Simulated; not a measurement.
# LaVO3 (Pm-3m): seeking the equilibrium cell

Program: an electronic-structure code. Level of theory: DFT PBE+U (U_eff = 3.2 eV on V 3d), scalar-relativistic, plane waves, PAW. These are calculated values, not measurements.

These runs use a low cutoff (300 eV) and a coarse mesh on purpose, to show what cheap settings give: their numbers aren't properties of the material.

**1. The structure to begin with**

It takes space group Pm-3m (No. 221, cubic). Conventional cell: a = 3.910 Å, b = 3.910 Å, c = 3.910 Å, α = 90.00°, β = 90.00°, γ = 90.00°. Around La (site symmetry m-3m) lie 12 O at 2.76 Å. V (site symmetry m-3m) has 6 O at 1.96 Å as nearest neighbours. Around O (site symmetry 4/mmm) lie 2 V at 1.96 Å and 4 La at 2.76 Å.

Structure file:

```
CELL_PARAMETERS angstrom
3.91000 0.00000 0.00000
0.00000 3.91000 0.00000
0.00000 0.00000 3.91000
ATOMIC_POSITIONS crystal
La 0.00000 0.00000 0.00000
V 0.50000 0.50000 0.50000
O 0.50000 0.50000 0.00000
O 0.00000 0.50000 0.50000
O 0.50000 0.00000 0.50000
```

Starting moments: V 2.00 μB.

**2. First run, at the start cell**

input.yaml

```yaml
crystal:
  lattice:
    - [3.91, 0.0, 0.0]
    - [0.0, 3.91, 0.0]
    - [0.0, 0.0, 3.91]
  atoms:
    - { symbol: La, position: [0.0, 0.0, 0.0] }
    - { symbol: V, position: [0.5, 0.5, 0.5], spin: 2.0 }
    - { symbol: O, position: [0.5, 0.5, 0.0] }
    - { symbol: O, position: [0.0, 0.5, 0.5] }
    - { symbol: O, position: [0.5, 0.0, 0.5] }
basis:
  ecutwfc: 300
  ecutrho_ratio: 4
kpoints:
  mp_grid: { grid: [4, 4, 4] }
hamiltonian:
  xc: pbe
  hubbard: { sites: [{ species: V, l: d, u_eff: 3.25 }] }
scf:
  occupations: { method: gaussian, width: 0.05 }
output:
  forces: true
  stress: true
  eigenvalues: true
  populations: true
  hubbard: { sites: [{ species: La, l: f }, { species: V, l: d }] }
magnetization:
  spin_polarized: true
```

The run is started by

```
$ dft run input.yaml --threads 2 --pin off --max-ram 5120MiB --backend cpu --events-out ev --progress --plain --runs-dir out
```

**Question.** How long does this run take on 2 threads of Intel Xeon Platinum 8259CL at 2.50GHz (Skylake/Cascade Lake), shared host, and how much memory does it need?

About 17 s, with a peak of 0.56 GiB.
